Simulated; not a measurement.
# Si5Te: what a guessed cell relaxes into

Where does this trial cell of Si5Te go when cell and atoms are let free, and does the end survive a random kick?

Program: an electronic-structure code. Level of theory: DFT PBE, scalar-relativistic, plane waves, PAW. These are calculated values, not measurements.

**1. The structure to begin with**

Symmetry: P4/mmm, No. 123, tetragonal system. The conventional cell has a = 3.025 Å, b = 3.025 Å, c = 12.815 Å, α = 90.00°, β = 90.00°, γ = 90.00°. Around Si (site symmetry 4mm) lie 12 Si at 2.95 to 3.03 Å. Si (site symmetry 4mm) has 8 Si at 2.95 to 3.03 Å and 4 Te at 3.11 Å in its first shell of neighbours. Around Si (site symmetry 4/mmm) lie 12 Si at 3.01 to 3.03 Å. Te (site symmetry 4/mmm) is surrounded by 4 Te at 3.03 Å and 8 Si at 3.11 Å.

Structure file:

```cif
data_structure
_symmetry_space_group_name_H-M 'P 1'
_symmetry_Int_Tables_number 1
_cell_length_a 3.0253
_cell_length_b 3.0253
_cell_length_c 12.8153
_cell_angle_alpha 90.000
_cell_angle_beta 90.000
_cell_angle_gamma 90.000
_cell_volume 117.29
loop_
_atom_site_label
_atom_site_type_symbol
_atom_site_fract_x
_atom_site_fract_y
_atom_site_fract_z
_atom_site_occupancy
Si1 Si 0.50000 0.50000 0.33448 1
Si2 Si 0.50000 0.50000 0.66552 1
Si3 Si 0.00000 0.00000 0.17599 1
Si4 Si 0.00000 0.00000 0.82401 1
Si5 Si 0.00000 0.00000 0.50000 1
Te1 Te 0.50000 0.50000 0.00000 1
```

A structure generator made this guess: species swapped into a database cell of Hf5Pb (P4/mmm, No. 123), with Si on the Hf sites and Te on the Pb sites. Lengths come from tabulated atomic sizes and are only a guess.

**2. The guess as it stands, on a coarse mesh**

input.yaml

```yaml
crystal:
  lattice:
    - [3.02534435, 0.0, 0.0]
    - [0.0, 3.02534435, 0.0]
    - [0.0, 0.0, 12.81526123]
  atoms:
    - { symbol: Si, position: [0.5, 0.5, 0.33448228] }
    - { symbol: Si, position: [0.5, 0.5, 0.66551772] }
    - { symbol: Si, position: [0.0, 0.0, 0.1759868] }
    - { symbol: Si, position: [0.0, 0.0, 0.8240132] }
    - { symbol: Si, position: [0.0, 0.0, 0.5] }
    - { symbol: Te, position: [0.5, 0.5, 0.0] }
basis:
  ecutwfc: 420
kpoints:
  mp_grid: { grid: [6, 6, 2] }
hamiltonian:
  xc: pbe
scf:
  occupations: { method: gaussian, width: 0.1 }
  lower_state_search: "off"
output:
  forces: true
  stress: true
  eigenvalues: true
```

Launch:

```console
> dft run input.yaml --threads 1 --pin off --max-ram 2560MiB --backend cpu --events-out ev --progress --plain --runs-dir out
```

Output (excerpt; [...] marks lines left out):

```text
Warning: RAYON_NUM_THREADS=1 ignored (pool sized by the plan → 1); use --threads N
[...]
Pseudopotentials: kind: paw
Pseudopotential: Si, paw, valence charge 4, recommended cutoff 420 eV (normal), Si.paw
Pseudopotential: Te, paw, valence charge 16, recommended cutoff 420 eV (normal), Te.paw
Functional definition: PBE
[...]
Crystal: 6 atoms, lattice volume = 117.294 Å³
Basis set: ecut = 420 eV, 2267 PW (Γ), exchange–correlation on 48×48×180 points (8 copies of the dense FFT grid, shifted against one another)
Bands: 24, of which v1, the nominal top of the filled ones, is band 18 counted from 1 (17 counted from 0)
Symmetry: 16 space group operations
Space group: P4/mmm (ITA 123), of the structure as read, at distance tolerance 4.9e-5 Å
[...]
SCF converged after 6 iterations
Free energy (F): -10154.294500 eV
[...]
E sigma→0 (E₀):  -10154.285422 eV
Entropy (-TS):   -0.018156 eV (-3.026 meV/atom)
Fermi energy:    8.858472 eV
[...]
--- Forces (eV/Å), atoms counted from 1 ---
  atom   1  Si     0.00000000     0.00000000    -0.03267080
  atom   2  Si     0.00000000     0.00000000     0.03267080
  atom   3  Si     0.00000000     0.00000000     1.11055199
  atom   4  Si     0.00000000     0.00000000    -1.11055199
  atom   5  Si    -0.00000000     0.00000000     0.00000000
  atom   6  Te     0.00000000     0.00000000     0.00000000
[...]
--- Stress (GPa, compression-positive) ---
       -5.185382       0.000000       0.000000
        0.000000      -5.185382       0.000000
        0.000000       0.000000      -7.562214
  P = ⅓ Tr σ = -5.9777 GPa (-59.777 kbar)
--- Band table (eV; the first three rows and the last of 20) ---
[...]
```

Wall time 11 s (1 thread of AMD EPYC (Zen 3), shared host); peak memory 0.4 GiB.

The probe gives pressure -6.0 GPa, largest force 1.11 eV/Å, gap on this mesh none (metal). A cheap, loose relaxation comes first.

(Part 1 of 4 ends here.)
